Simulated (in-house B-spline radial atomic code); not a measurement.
# Excited states and polarisability of Hs⁴⁶⁺ by several methods

Aim: excitation energies, oscillator strengths, polarisability and C6 of Hs⁴⁶⁺ by linear response on several mean fields, with the cost of each.

Method: linear response of a closed shell, each method with its own adiabatic kernel; spin-free one-electron X2C, finite nucleus; B-spline basis; no spin-orbit coupling, no double excitations; only terms of natural parity, (−1)^L, with L up to 3 are computed. Code: in-house B-spline radial atomic code version 1.

**1. The atom as given**

- element: hassium (Z = 108)
- charge: +46
- configuration: [Kr] 4d10 4f14 5s2 (from the isoelectronic series)
- runs: TDHF; PBE; B97-1; RPBE; BHandHLYP

The outer shells:

Hs⁴⁶⁺
```
[Kr] core
4d [↑↓][↑↓][↑↓][↑↓][↑↓]
4f [↑↓][↑↓][↑↓][↑↓][↑↓][↑↓][↑↓]
5s [↑↓]
```

Rows of excitations, here in order of energy, give L, multiplicity, 0 for full response or 1 for Tamm-Dancoff, hole, particle, weight of that channel, energy (hartree) and multipole strength; threshold is minus the highest occupied level of the method. polarisability lists the dipole (1), quadrupole (2) and octupole (3) values; f_sum adds the dipole strengths of the shells that respond, at most the outer three principal shells; real and imaginary give α at real and imaginary frequencies.

**2. TDHF**

Input settings:

```ini
Z = 108
electrons = 62.0
configuration = [Kr] 4d10 4f14 5s2
hamiltonian = x2c
method = hf
box_radius = 2.84
rms_radius = 5.966643181944908
intervals = 62
```

Command:

```console
> python run_td.py task.json out
```

One command runs all members of the session, one after another, from task.json.

Main fields of the result record, rounded:

```text
{
  "status": "converged",
  "c6 [hartree bohr^6]": 0.01397872,
  "f_sum": 54.8081,
  "imaginary [hartree, bohr^3]": {
    "u": [0.0, 9.67, 22.6, 38.7, 64.4, 96.7, 145.0, 226.0, 322.0, 483.0, 806.0, 1610.0],
    "alpha": [0.0333996, 0.0216299, 0.0120647, 0.00785958, 0.00471413, 0.00282396, 0.00156185, 0.000763544, 0.000416461, 0.000201808, 7.78349e-05, 2.04991e-05]
  },
  "real [hartree, bohr^3]": {"omega": [0.998, 2.5, 3.99, 5.49, 6.99, 7.99, 8.99], "alpha": [0.0336416, 0.0350024, 0.0379468, 0.0437454, 0.056279, 0.0756823, 0.134824]},
  "excitations": [
    [1, 3, 0, "5s", "5p", 1.0, 9.24488, 0.0],
    [1, 3, 1, "5s", "5p", 1.0, 9.25506, 0.0],
    [1, 1, 0, "5s", "5p", 0.998, 9.98409, 2.3518],
    [1, 1, 1, "5s", "5p", 0.999, 10.0215, 2.5758],
    [2, 3, 0, "5s", "5d", 1.0, 18.2768, 0.0],
    [2, 3, 1, "5s", "5d", 1.0, 18.2782, 0.0],
    [2, 1, 0, "5s", "5d", 1.0, 18.603, 0.86534],
    [2, 1, 1, "5s", "5d", 1.0, 18.6087, 0.88518],
    [2, 3, 0, "4f", "5p", 1.0, 22.3568, 0.0],
    [2, 3, 1, "4f", "5p", 1.0, 22.3586, 0.0],
    [2, 1, 0, "4f", "5p", 1.0, 22.5189, 0.11426],
    [2, 1, 1, "4f", "5p", 1.0, 22.5209, 0.11646],
    [3, 3, 0, "5s", "5f", 1.0, 26.1741, 0.0],
    [3, 3, 1, "5s", "5f", 1.0, 26.1751, 0.0],
    [3, 1, 0, "5s", "5f", 1.0, 26.3635, 0.32021],
    [3, 1, 1, "5s", "5f", 1.0, 26.3653, 0.32255],
    [0, 3, 0, "5s", "6s", 1.0, 30.4519, 0.0],
    [0, 3, 1, "5s", "6s", 1.0, 30.4524, 0.0],
    [0, 1, 0, "5s", "6s", 0.998, 30.6324, 0.0],
    [0, 1, 1, "5s", "6s", 0.998, 30.6377, 0.0],
    [1, 3, 0, "4f", "5d", 0.997, 31.3095, 0.0],
    [1, 3, 1, "4f", "5d", 0.997, 31.3123, 0.0],
    [3, 3, 0, "4f", "5d", 0.999, 31.5615, 0.0],
    [3, 3, 1, "4f", "5d", 0.999, 31.5628, 0.0],
    [3, 1, 0, "4f", "5d", 0.999, 31.6487, 0.024735],
    [3, 1, 1, "4f", "5d", 0.999, 31.6493, 0.024784],
    [1, 1, 0, "4f", "5d", 0.999, 31.6957, 0.80076],
    [1, 1, 1, "4f", "5d", 0.999, 31.7055, 0.80918],
    [1, 3, 0, "5s", "6p", 1.0, 35.281, 0.0],
    [1, 3, 1, "5s", "6p", 1.0, 35.2815, 0.0],
    "... 66 more rows left out ..."
  ],
  "polarisability [au]": {"1": 0.03339959, "2": 0.003688812, "3": 0.0006703659},
  "threshold [hartree]": 79.53167,
  "highest [hartree]": ["5s", -79.53167],
  "lowest_empty [hartree]": -68.38511,
  "responding_from_n": 3,
  "orbital_gaps [hartree]": {"5s-6s": 31.8927, "5s-5p": 11.14656, "5s-5d": 20.09959, "5s-5f": 27.97007}
}
```

It took 2.8 s on 1 thread of Intel Xeon Platinum 8488C (Sapphire Rapids), shared host; peak memory 0.16 GiB.

The first dipole-allowed state is 5s→5p ¹P, 271.68 eV (f = 2.35). Without spin-orbit coupling the levels of so heavy an atom are a model. α = 0.03340 bohr³.

The same in eV, as far as full and Tamm-Dancoff orders agree and the box is not felt:

```tsv
state	weight	full (eV)	Tamm-Dancoff (eV)	f
5s→5p ³P	1.00	251.57	251.84	-
5s→5p ¹P	1.00	271.68	272.70	2.35
5s→5d ³D	1.00	497.34	497.38	-
5s→5d ¹D	1.00	506.21	506.37	-
4f→5p ³D	1.00	608.36	608.41	-
4f→5p ¹D	1.00	612.77	612.83	-
5s→5f ³F	1.00	712.23	712.26	-
5s→5f ¹F	1.00	717.39	717.44	-
5s→6s ³S	1.00	828.64	828.65	-
5s→6s ¹S	1.00	833.55	833.69	-
4f→5d ³P	1.00	851.98	852.05	-
4f→5d ³F	1.00	858.83	858.87	-
4f→5d ¹F	1.00	861.20	861.22	-
4f→5d ¹P	1.00	862.48	862.75	0.801
```

**3. PBE**

Changes to the settings of step 2:

```diff
@@ -4,3 +4,3 @@
 hamiltonian = x2c
-method = hf
+method = pbe,pbe
 box_radius = 2.84
```

From the record:

```text
{
  "status": "converged",
  "c6 [hartree bohr^6]": 0.01355779,
  "f_sum": 54.8006,
  "excitations": [
    [1, 3, 0, "5s", "5p", 1.0, 9.53709, 0.0],
    [1, 3, 1, "5s", "5p", 1.0, 9.53861, 0.0],
    [1, 1, 0, "5s", "5p", 0.998, 10.242, 2.3388],
    [1, 1, 1, "5s", "5p", 0.999, 10.2894, 2.6217],
    [2, 3, 0, "5s", "5d", 1.0, 18.3196, 0.0],
    [2, 3, 1, "5s", "5d", 1.0, 18.3205, 0.0],
    [2, 1, 0, "5s", "5d", 1.0, 18.6328, 0.85502],
    [2, 1, 1, "5s", "5d", 1.0, 18.6376, 0.8736],
    [2, 3, 0, "4f", "5p", 1.0, 21.8413, 0.0],
    [2, 3, 1, "4f", "5p", 1.0, 21.842, 0.0],
    [2, 1, 0, "4f", "5p", 1.0, 21.9933, 0.10968],
    [2, 1, 1, "4f", "5p", 1.0, 21.9948, 0.11149],
    "... 84 more rows left out ..."
  ],
  "polarisability [au]": {"1": 0.03222813, "2": 0.003675221, "3": 0.0006681543},
  "threshold [hartree]": 79.02671,
  "highest [hartree]": ["5s", -79.02671],
  "lowest_empty [hartree]": -69.35686,
  "orbital_gaps [hartree]": {"5s-6s": 30.62996, "5s-5p": 9.669851, "5s-5d": 18.44836, "5s-5f": 26.28546}
}
```

Run time: 2.2 s. Hardware: 1 thread of Intel Xeon Platinum 8488C (Sapphire Rapids), shared host; peak memory 0.17 GiB.

Lowest ¹P state: 5s→5p ¹P at 278.70 eV, oscillator strength 2.34. Without spin-orbit coupling the levels of so heavy an atom are a model. α = 0.03223 bohr³.

**4. B97-1**

Changes to the settings of step 3:

```diff
@@ -4,3 +4,3 @@
 hamiltonian = x2c
-method = pbe,pbe
+method = b97_1
 box_radius = 2.84
```

From the record:

```text
{
  "status": "converged",
  "c6 [hartree bohr^6]": 0.01366612,
  "f_sum": 54.8025,
  "excitations": [
    [1, 3, 0, "5s", "5p", 1.0, 9.51179, 0.0],
    [1, 3, 1, "5s", "5p", 1.0, 9.5142, 0.0],
    [1, 1, 0, "5s", "5p", 0.998, 10.1875, 2.347],
    [1, 1, 1, "5s", "5p", 0.999, 10.2311, 2.6115],
    [2, 3, 0, "5s", "5d", 1.0, 18.3517, 0.0],
    [2, 3, 1, "5s", "5d", 1.0, 18.3527, 0.0],
    [2, 1, 0, "5s", "5d", 1.0, 18.6239, 0.85896],
    [2, 1, 1, "5s", "5d", 1.0, 18.6286, 0.87654],
    [2, 3, 0, "4f", "5p", 1.0, 21.9866, 0.0],
    [2, 3, 1, "4f", "5p", 1.0, 21.9874, 0.0],
    [2, 1, 0, "4f", "5p", 1.0, 22.1379, 0.10922],
    [2, 1, 1, "4f", "5p", 1.0, 22.1394, 0.11086],
    "... 84 more rows left out ..."
  ],
  "polarisability [au]": {"1": 0.03251192, "2": 0.0036794, "3": 0.0006684371},
  "threshold [hartree]": 79.13308,
  "highest [hartree]": ["5s", -79.13308],
  "lowest_empty [hartree]": -69.13463,
  "orbital_gaps [hartree]": {"5s-6s": 30.88505, "5s-5p": 9.998457, "5s-5d": 18.81297, "5s-5f": 26.65054}
}
```

It took 3.9 s on 1 thread of Intel Xeon Platinum 8488C (Sapphire Rapids), shared host; peak memory 0.17 GiB.

Lowest ¹P state: 5s→5p ¹P at 277.22 eV, oscillator strength 2.35. Without spin-orbit coupling the levels of so heavy an atom are a model. α = 0.03251 bohr³.

**5. RPBE**

Changes to the settings of step 4:

```diff
@@ -4,3 +4,3 @@
 hamiltonian = x2c
-method = b97_1
+method = rpbe,pbe
 box_radius = 2.84
```

From the record:

```text
{
  "status": "converged",
  "c6 [hartree bohr^6]": 0.0135664,
  "f_sum": 54.8005,
  "excitations": [
    [1, 3, 0, "5s", "5p", 1.0, 9.53873, 0.0],
    [1, 3, 1, "5s", "5p", 1.0, 9.54062, 0.0],
    [1, 1, 0, "5s", "5p", 0.998, 10.2447, 2.3418],
    [1, 1, 1, "5s", "5p", 0.999, 10.2919, 2.6242],
    [2, 3, 0, "5s", "5d", 1.0, 18.3204, 0.0],
    [2, 3, 1, "5s", "5d", 1.0, 18.3217, 0.0],
    [2, 1, 0, "5s", "5d", 1.0, 18.6342, 0.8566],
    [2, 1, 1, "5s", "5d", 1.0, 18.6391, 0.87538],
    "... 88 more rows left out ..."
  ],
  "polarisability [au]": {"1": 0.03224174, "2": 0.003676903, "3": 0.0006688728},
  "threshold [hartree]": 79.0004,
  "highest [hartree]": ["5s", -79.0004],
  "lowest_empty [hartree]": -69.32778,
  "orbital_gaps [hartree]": {"5s-6s": 30.56221, "5s-5p": 9.672626, "5s-5d": 18.44398, "5s-5f": 26.27541}
}
```

It took 3.2 s on 1 thread of Intel Xeon Platinum 8488C (Sapphire Rapids), shared host; peak memory 0.18 GiB.

The first dipole-allowed state is 5s→5p ¹P, 278.77 eV (f = 2.34). Without spin-orbit coupling the levels of so heavy an atom are a model. α = 0.03224 bohr³.

**6. BHandHLYP**

Changes to the settings of step 5:

```diff
@@ -4,3 +4,3 @@
 hamiltonian = x2c
-method = rpbe,pbe
+method = bhandhlyp
 box_radius = 2.84
```

From the record:

```text
{
  "status": "converged",
  "c6 [hartree bohr^6]": 0.01376023,
  "f_sum": 54.8043,
  "excitations": [
    [1, 3, 0, "5s", "5p", 1.0, 9.36049, 0.0],
    [1, 3, 1, "5s", "5p", 1.0, 9.36596, 0.0],
    [1, 1, 0, "5s", "5p", 0.998, 10.1148, 2.3454],
    [1, 1, 1, "5s", "5p", 0.999, 10.1563, 2.6001],
    [2, 3, 0, "5s", "5d", 1.0, 18.2492, 0.0],
    [2, 3, 1, "5s", "5d", 1.0, 18.2506, 0.0],
    [2, 1, 0, "5s", "5d", 1.0, 18.6213, 0.86023],
    [2, 1, 1, "5s", "5d", 1.0, 18.6266, 0.88045],
    "... 88 more rows left out ..."
  ],
  "polarisability [au]": {"1": 0.03279461, "2": 0.003682034, "3": 0.0006696572},
  "threshold [hartree]": 79.31455,
  "highest [hartree]": ["5s", -79.31455],
  "lowest_empty [hartree]": -68.90714,
  "orbital_gaps [hartree]": {"5s-6s": 31.01119, "5s-5p": 10.40741, "5s-5d": 19.26361, "5s-5f": 27.10362}
}
```

Wall time 5.1 s (1 thread of Intel Xeon Platinum 8488C (Sapphire Rapids), shared host); peak memory 0.18 GiB.

Lowest ¹P state: 5s→5p ¹P at 275.24 eV, oscillator strength 2.35. Without spin-orbit coupling the levels of so heavy an atom are a model. α = 0.03279 bohr³.

**7. Summary of results**

```tsv
run	threshold (eV)	5s→5p ¹P (eV)	5s→5p ³P, Tamm-Dancoff (eV)	α (bohr³)	C6 (hartree bohr⁶)	time
TDHF	2164.2	271.68	251.84	0.03340	0.01398	2.8 s
PBE	2150.4	278.70	259.56	0.03223	0.01356	2.2 s
B97-1	2153.3	277.22	258.89	0.03251	0.01367	3.9 s
RPBE	2149.7	278.77	259.61	0.03224	0.01357	3.2 s
BHandHLYP	2158.3	275.24	254.86	0.03279	0.01376	5.1 s
```

In words: α runs from 0.0322 (PBE) to 0.0334 bohr³ (TDHF). The semilocal functionals put the threshold at 2149.7 to 2150.4 eV, under Hartree-Fock's 2164.2 eV, through self-interaction. The dearest run, BHandHLYP, took 2.3 times as long as PBE. Spin-orbit coupling, absent here, splits and mixes these terms strongly in an ion this highly charged, so they need not match single real levels.
